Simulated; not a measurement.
# V3Ge: the cost of one run

Computed with an electronic-structure code (DFT PBE, scalar-relativistic, plane waves, PAW, unless a step's input says otherwise).

## 1. The structure to begin with

Symmetry: Pm-3n, No. 223, cubic system. Conventional cell: a = 4.780 Å, b = 4.780 Å, c = 4.780 Å, α = 90.00°, β = 90.00°, γ = 90.00°. V (site symmetry -4m2) has 2 V at 2.39 Å and 4 Ge at 2.67 Å as nearest neighbours. Ge (site symmetry m-3) is surrounded by 12 V at 2.67 Å.

Coordinates:

```
CELL_PARAMETERS angstrom
4.78000 0.00000 0.00000
0.00000 4.78000 0.00000
0.00000 0.00000 4.78000
ATOMIC_POSITIONS crystal
V 0.25000 0.00000 0.50000
V 0.50000 0.75000 0.00000
V 0.75000 0.00000 0.50000
V 0.50000 0.25000 0.00000
V 0.00000 0.50000 0.75000
V 0.00000 0.50000 0.25000
Ge 0.00000 0.00000 0.00000
Ge 0.50000 0.50000 0.50000
```

The structure comes from the Crystallography Open Database.

(A quick probe on a coarse mesh, which set the mesh and smearing, is not shown.)

## 3. Reference: the cell as listed

Input file input.yaml:

```yaml
crystal:
  lattice:
    - [4.78, 0.0, 0.0]
    - [0.0, 4.78, 0.0]
    - [0.0, 0.0, 4.78]
  atoms:
    - { symbol: V, position: [0.25, 0.0, 0.5] }
    - { symbol: V, position: [0.5, 0.75, 0.0] }
    - { symbol: V, position: [0.75, 0.0, 0.5] }
    - { symbol: V, position: [0.5, 0.25, 0.0] }
    - { symbol: V, position: [0.0, 0.5, 0.75] }
    - { symbol: V, position: [0.0, 0.5, 0.25] }
    - { symbol: Ge, position: [0.0, 0.0, 0.0] }
    - { symbol: Ge, position: [0.5, 0.5, 0.5] }
basis:
  ecutwfc: 420
kpoints:
  mp_grid: { grid: [8, 8, 8] }
hamiltonian:
  xc: pbe
scf:
  occupations: { method: gaussian, width: 0.1 }
output:
  forces: true
  stress: true
  eigenvalues: true
  populations: true
```

Launch:

```bash
$ dft run input.yaml --threads 1 --pin off --max-ram 2560MiB --backend cpu --events-out ev --progress --plain --runs-dir out
```

**Question.** How long does this run take on 1 thread of Intel Xeon at 2.70GHz, shared host, and how much memory does it need?

About 26 s, with a peak of 0.51 GiB.
